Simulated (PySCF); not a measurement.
# C2O4Y (Y(ox)+): the cost of one run

Program: PySCF 2.14.0. Level of theory: PBE0, Y def2-SVP with ECP28, O def2-SVP, C def2-SVP; scalar-relativistic core potentials, no spin–orbit coupling. These are calculated values, not measurements.

1 further run of the same task is left out (for a known fault of the program).

## (1) The starting structure

7 atoms, charge 1, spin multiplicity 1.

Bond lengths: Y1–O2 2.400 Å, Y1–O3 2.400 Å, Y1–C4 3.243 Å, Y1–C5 3.243 Å, O2–C4 1.275 Å, O3–C5 1.275 Å, C4–C5 1.560 Å, C4–O6 1.239 Å, C5–O7 1.239 Å. Angles: O2–Y1–O3 67.3°, O2–Y1–C4 19.7°, O2–Y1–C5 47.6°, O3–Y1–C4 47.6°, O3–Y1–C5 19.7°, C4–Y1–C5 27.8°, Y1–O2–C4 120.8°, Y1–O3–C5 120.8°, Y1–C4–O2 39.5°, Y1–C4–C5 76.1°, Y1–C4–O6 166.5°, O2–C4–C5 115.6°, O2–C4–O6 127.0°, C5–C4–O6 117.4°, Y1–C5–O3 39.5°, Y1–C5–C4 76.1°, Y1–C5–O7 166.5°, O3–C5–C4 115.6° and more.

Coordinates:

```xyz
7

Y     0.0000    0.0000    0.0000
O     1.3300    0.0000    1.9978
O    -1.3300    0.0000    1.9978
C     0.7800    0.0000    3.1478
C    -0.7800    0.0000    3.1478
O     1.3500    0.0000    4.2478
O    -1.3500    0.0000    4.2478
```

Formal oxidation states: Y +3. Ligands: ox is oxalate.

## (2) SCF at the start, singlet

Input file run.py (the lines that set the calculation):

```python
mol = gto.M(atom='''
Y      0.00000     0.00000     0.00000
O      1.33000     0.00000     1.99780
O     -1.33000     0.00000     1.99780
C      0.78000     0.00000     3.14780
C     -0.78000     0.00000     3.14780
O      1.35000     0.00000     4.24780
O     -1.35000     0.00000     4.24780''',
    basis={'Y': 'def2-SVP', 'O': 'def2-SVP', 'C': 'def2-SVP'},
    ecp={'Y': 'def2-SVP'},
    charge=1, spin=0)
mf = dft.RKS(mol, xc='PBE0')
mf.grids.atom_grid = (50, 194)
mf = mf.density_fit()  # fitting sets: Y def2-universal-JKFIT, O def2-universal-JKFIT, C def2-universal-JKFIT
mf.conv_tol = 1e-08; mf.max_cycle = 55
mf.kernel(dm0)  # dm0: free metal ions and neutral atoms
```

Run with:

```console
$ OMP_NUM_THREADS=2 python run.py
```

Q: Estimate wall time and peak memory on 2 threads of Arm Neoverse V2, shared host.

About 4 s, with a peak of 0.51 GiB.
